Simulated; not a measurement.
# SrCl2: response at fixed volumes

The task, for SrCl2: see how it responds at chosen volumes.

Method: DFT LDA, scalar-relativistic, plane waves, PAW.

3 further runs of the same task are left out: 3 set aside as unsound or not needed.

**1. The structure to begin with**

The structure is cubic, space group Fm-3m (No. 225). The conventional cell has a = 6.673 Å, b = 6.673 Å, c = 6.673 Å, α = 90.00°, β = 90.00°, γ = 90.00°. Around Sr (site symmetry m-3m) lie 8 Cl at 2.89 Å. Cl (site symmetry -43m) has 4 Sr at 2.89 Å as nearest neighbours.

Structure file:

```
Sr Cl
1.0
     0.00000    3.33650    3.33650
     3.33650    0.00000    3.33650
     3.33650    3.33650    0.00000
Sr Cl
1 2
Cartesian
  0.0000 0.0000 0.0000
  1.6683 1.6683 1.6683
  5.0047 5.0047 5.0047
```

This is a trial structure built by rule; it need not be a known or stable form of this composition.

The cell is the ideal cubic fluorite prototype; whether it is the stable structure of this composition wasn't checked.

**2. Single point at 0.948 V0**

Contents of input.yaml:

```yaml
crystal:
  lattice:
    - [0.0, 3.3365, 3.3365]
    - [3.3365, 0.0, 3.3365]
    - [3.3365, 3.3365, 0.0]
  atoms:
    - { symbol: Sr, position: [0.0, 0.0, 0.0] }
    - { symbol: Cl, position: [0.25, 0.25, 0.25] }
    - { symbol: Cl, position: [0.75, 0.75, 0.75] }
basis:
  ecutwfc: 420
kpoints:
  mp_grid: { grid: [6, 6, 6] }
hamiltonian:
  xc: lda
scf:
  occupations: { method: gaussian, width: 0.02 }
output:
  forces: true
  stress: true
  eigenvalues: true
```

Started as:

```
dft run input.yaml --threads 1 --pin off --max-ram 1228MiB --backend cpu --events-out ev --progress --plain --runs-dir out
```

The program printed:

```text
Warning: RAYON_NUM_THREADS=1 ignored (pool sized by the plan → 1); use --threads N
Engine: dft, x86_64-unknown-linux-gnu
Pseudopotentials: kind: paw
Pseudopotential: Sr, paw, valence charge 10, recommended cutoff 420 eV (normal), Sr.paw
Pseudopotential: Cl, paw, valence charge 7, recommended cutoff 420 eV (normal), Cl.paw
Functional definition: SPW92
  exchange = slater_x
  correlation = pw_c
Crystal: 3 atoms, lattice volume = 74.285 Å³
Basis set: ecut = 420 eV, 1459 PW (Γ)
Bands: 16, of which v1, the nominal top of the filled ones, is band 12 counted from 1 (11 counted from 0)
Symmetry: 48 space group operations
Space group: Fm-3m (ITA 225), of the structure as read, at distance tolerance 4.2e-5 Å
k-points: 16 of 216
Non-local potential: Sr, projectors of the file, l = 0: 3, l = 1: 2, l = 2: 2
Non-local potential: Cl, projectors of the file, l = 0: 2, l = 1: 2, l = 2: 2
PAW form: soft (Blöchl's): semilocal exchange-correlation on the pseudo side does not see the compensation charge
PAW frozen core: Sr, regenerated for the run's functional, and the local potential with it (the file was generated under x = pbe(κ = 0.804, μ = 0.2195149727645171), c = pbe(β = 0.06672455060314922))
PAW frozen core: Cl, regenerated for the run's functional, and the local potential with it (the file was generated under x = pbe(κ = 0.804, μ = 0.2195149727645171), c = pbe(β = 0.06672455060314922))
PAW one-centre angular grid: Sr, 110 points (default); XC on 64 Gauss nodes
PAW one-centre angular grid: Cl, 110 points (default); XC on 64 Gauss nodes
Initial density: superposition of atomic densities (neutral atoms: chi_scale 0, normalization atom), corrected by the library's trained network
Initial wavefunctions: pseudopotential atomic-orbital guess
Functional: x = slater, c = lda
SCF iter   1: F=—  HF=-5540.066021 eV  |F-HF|=—  |Δ(HF+E_count)|=         —  Δρ=6.53e-3  dr2=2.92e-2  ethr=1.77e-3  ⟨swp⟩=9.4  Hψ=1840  notcnv=0
preconditioner: auto → none  [insulator: Δε(μ)=4.928 eV  Ē_g=14.082 eV  σ=0.020 eV  W_gap=1.00  n_scr=14 (ndim 8)  ℏωp=20.2 eV  f_vac=0.068  D(μ)=0.00/eV (n_scr^D=0)  ε∞_Penn≈3.1]
SCF iter   2: F=—  HF=-5540.058731 eV  |F-HF|=—  |Δ(HF+E_count)|=   7.29e-3  Δρ=2.88e-3  dr2=2.65e-3  ethr=1.22e-4  ⟨swp⟩=3.1  Hψ=587  notcnv=0
SCF iter   3: F=—  HF=-5540.058228 eV  |F-HF|=—  |Δ(HF+E_count)|=   5.03e-4  Δρ=1.02e-3  dr2=4.23e-4  ethr=1.10e-5  ⟨swp⟩=2.4  Hψ=395  notcnv=0
SCF iter   4: F=—  HF=-5540.058135 eV  |F-HF|=—  |Δ(HF+E_count)|=   9.29e-5  Δρ=4.68e-5  dr2=7.18e-7  ethr=1.76e-6  ⟨swp⟩=2.0  Hψ=377  notcnv=0
SCF iter   5: F=—  HF=-5540.058138 eV  |F-HF|=—  |Δ(HF+E_count)|=   2.21e-6  Δρ=1.05e-5  dr2=4.24e-8  ethr=2.99e-9  ⟨swp⟩=2.0  Hψ=448  notcnv=0
SCF iter   6: F=-5540.058138 eV  HF=-5540.058138 eV  |F-HF|=2.24e-9  |Δ(HF+E_count)|=   7.40e-9  Δρ=2.93e-6  dr2=3.50e-9  ethr=1.77e-10  ⟨swp⟩=3.3  Hψ=1211  notcnv=0
SCF 1 converged in 6 iterations: F = -5540.058138 eV  dr2 = 3.50e-9
SCF converged after 6 iterations
Free energy (F): -5540.058138 eV
Harris-Foulkes:  -5540.058138 eV  (|F-HF|=2.24e-9)
Internal energy: -5540.058138 eV  (E = F + TS)
E sigma→0 (E₀):  -5540.058138 eV
Fermi energy:    6.755886 eV
--- Per-component energies (eV) ---
  E_band       = -121.354898
  E_kinetic    = 572.329800
  E_local      = -1105.860326  (includes V_loc(G=0)·N_el)
  E_nonlocal   = 266.821546
  E_hartree    = 296.688489
  E_xc         = -385.953508
  E_vxc        = -408.036474  (∫ρ·V_xc dr)
  E_paw        = -3847.792846  (= ΣΔE_a)
  E_vpaw       = -39.986941  (= ΣTr[D̂ρ^β])
  E_aug_tail   = 0.000194  (compensation charges beyond the density's cutoff)
  E_ewald      = -1336.966606
  E_core_change = 0.675119  (= ΣΔE_core)
  E_smearing   = -0.000000  (= −TS)
  E_closure    = 0.000000  (closes the sum)
  Σ components = -5540.058138   (vs F -5540.058138, Δ=0.00e0)
--- Forces (eV/Å), atoms counted from 1 ---
  atom   1  Sr    -0.00000000    -0.00000000     0.00000000
  atom   2  Cl     0.00000000     0.00000000     0.00000000
  atom   3  Cl     0.00000000     0.00000000    -0.00000000
  max |Σ_I F_I| component: 2.31e-18 eV/Å
--- Stress (GPa, compression-positive) ---
        2.838600      -0.000000       0.000000
       -0.000000       2.838600       0.000000
       -0.000000       0.000000       2.838600
  P = ⅓ Tr σ = 2.8386 GPa (28.386 kbar)
--- Band table (eV; the first three rows and the last of 16) ---
  k-point 0: bands = ["-28.1150", "-10.2140", "-10.2140", "-10.2140", "-9.4827", "-8.2926", "1.5388", "1.5388", "1.5388", "3.8344", "3.8344", "3.8344", "9.6306", "9.9445", "9.9445", "13.0770"]
  k-point 1: bands = ["-28.1130", "-10.4804", "-10.2213", "-10.2213", "-9.1393", "-8.3681", "1.6670", "1.6670", "1.8026", "3.4432", "3.6371", "3.6371", "10.2396", "10.2396", "10.2799", "12.1763"]
  k-point 2: bands = ["-28.1090", "-10.7648", "-10.2358", "-10.2358", "-8.9021", "-8.2944", "1.9784", "1.9784", "2.2996", "2.7904", "3.2315", "3.2315", "10.6606", "10.6606", "10.9435", "12.5950"]
  k-point 15: bands = ["-28.1044", "-10.8494", "-10.5096", "-10.2850", "-8.5235", "-8.2143", "1.0329", "1.6827", "2.3542", "3.1951", "3.7804", "4.1417", "9.8362", "11.4372", "11.4528", "11.7873"]
```

Run time: 0.74 s. Hardware: 1 thread of Intel Xeon 6975P-C (Granite Rapids), shared host; peak memory 0.35 GiB.

**3. A run with other settings**

Changes to input.yaml since step 2:

```diff
@@ -17,5 +17,6 @@
   occupations: { method: gaussian, width: 0.02 }
+  max_iter: "yes please"
 output:
   forces: true
+  eigenvalues: true
   stress: true
-  eigenvalues: true
```

Started as:

```
dft run input.yaml --threads 1 --pin off --max-ram 1228MiB --backend cpu --events-out ev --progress --plain --runs-dir out
```

The program printed:

```text
Error: YAML parse error: error: line 18 column 13: invalid u64
  --> <input>:18:13
   |
16 | scf:
17 |   occupations: { method: gaussian, width: 0.02 }
18 |   max_iter: "yes please"
   |             ^ invalid u64
19 | output:
20 |   forces: true
   |
```

Wall time 0.03 s (1 thread of Intel Xeon 6975P-C (Granite Rapids), shared host); peak memory 0.028 GiB.

**4. Reading the log**

The program refused the input before any cycle. It says: «line 18 column 13: invalid u64»

In the input, scf.max_iter is yes please. The parser can't turn the typed value into what the key holds.

What to do: delete scf.max_iter (the default then holds).

[end of part 1 of 2]
